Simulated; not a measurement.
A first try at a rigid scan of one bond length of CH5FGe, SMILES F[CH2][GeH3], using the program through its Python package.

The script, `ch5fge.py`:
```python
"""Stretching a bond of CH5FGe, the rest held rigid."""

import dft as az
import numpy as np

mol = (
    az.Crystal.molecule()
    .atom("F", (-1.1323, 1.3374, -0.69))
    .atom("C", (-0.5869, 0.1402, -0.828))
    .atom("Ge", (0.5018, -0.1958, 0.7131))
    .atom("H", (0.1165, 0.1356, -1.7467))
    .atom("H", (-1.3639, -0.647, -0.9154))
    .atom("H", (-0.3406, -0.1559, 2.0048))
    .atom("H", (1.2309, -1.5857, 0.5885))
    .atom("H", (1.6665, 0.9141, 0.8179))
)

symbols = [site.symbol for site in mol.cartesian_sites]
start = np.array([site.position_ang for site in mol.cartesian_sites])
axis = (start[1] - start[2]) / np.linalg.norm(start[1] - start[2])
moving = [0, 1, 3, 4]
lengths, energies = [1.687, 1.763, 1.84, 1.917, 1.993, 2.07, 2.147, 2.262], []
for length in lengths:
    xyz = start.copy()
    xyz[moving] += (length - np.linalg.norm(start[1] - start[2])) * axis
    point = az.Crystal.molecule()
    for symbol, place in zip(symbols, xyz):
        point = point.atom(symbol, place.tolist())
    calculation = point.calculation().basis(gaussian="def2-SVP").functional("CAM-B3LYP")
    r = calculation.run().report()
    energies.append(r["free_energy_ev"])
    print(f"r = {length:6.3f} A  E = {energies[-1]:.5f} eV  <S^2> = {abs(r['mean_field']['state']['spin_squared']):.3f}")

# quartic fit about the minimum
fit = np.polynomial.Polynomial.fit(lengths, np.array(energies) - min(energies), 4).convert()
roots = [r.real for r in fit.deriv().roots() if abs(r.imag) < 1e-9 and fit.deriv(2)(r.real) > 0]
r_e = min(roots, key=lambda r: abs(r - lengths[int(np.argmin(energies))]))
print(f"minimum of the fit at {r_e:.4f} A, force constant {fit.deriv(2)(r_e):.2f} eV/A^2")
```

`python ch5fge.py` gives:
```text
Traceback (most recent call last):
  File "ch5fge.py", line 30, in <module>
    r = calculation.run().report()
TypeError: 'dict' object is not callable
```

What is wrong, and how is it mended?

The fault: report is a dict, not a method. Mended:

```diff
--- before
+++ after
@@ -29,3 +29,3 @@
     calculation = point.calculation().basis(gaussian="def2-SVP").functional("CAM-B3LYP")
-    r = calculation.run().report()
+    r = calculation.run().report
     energies.append(r["free_energy_ev"])
```

After the fix:

```console
$ python ch5fge.py
r =  1.687 A  E = -60343.54489 eV  <S^2> = 0.000
r =  1.763 A  E = -60344.09999 eV  <S^2> = 0.000
r =  1.840 A  E = -60344.42698 eV  <S^2> = 0.000
r =  1.917 A  E = -60344.58193 eV  <S^2> = 0.000
r =  1.993 A  E = -60344.61324 eV  <S^2> = 0.000
r =  2.070 A  E = -60344.55707 eV  <S^2> = 0.000
r =  2.147 A  E = -60344.43871 eV  <S^2> = 0.000
r =  2.262 A  E = -60344.18692 eV  <S^2> = 0.000
minimum of the fit at 1.9775 A, force constant 15.76 eV/A^2
```

Total energies depend on the basis set; only differences at equal settings carry meaning. The rest of the molecule is held rigid at a force-field or estimated start geometry, and the basis set is modest; single-reference methods fail as a bond breaks. The orbitals are restricted, so S² is zero by construction. Timing: 22 s on 1 thread of Arm Neoverse V1, on a shared host, peak memory 0.25 GiB.
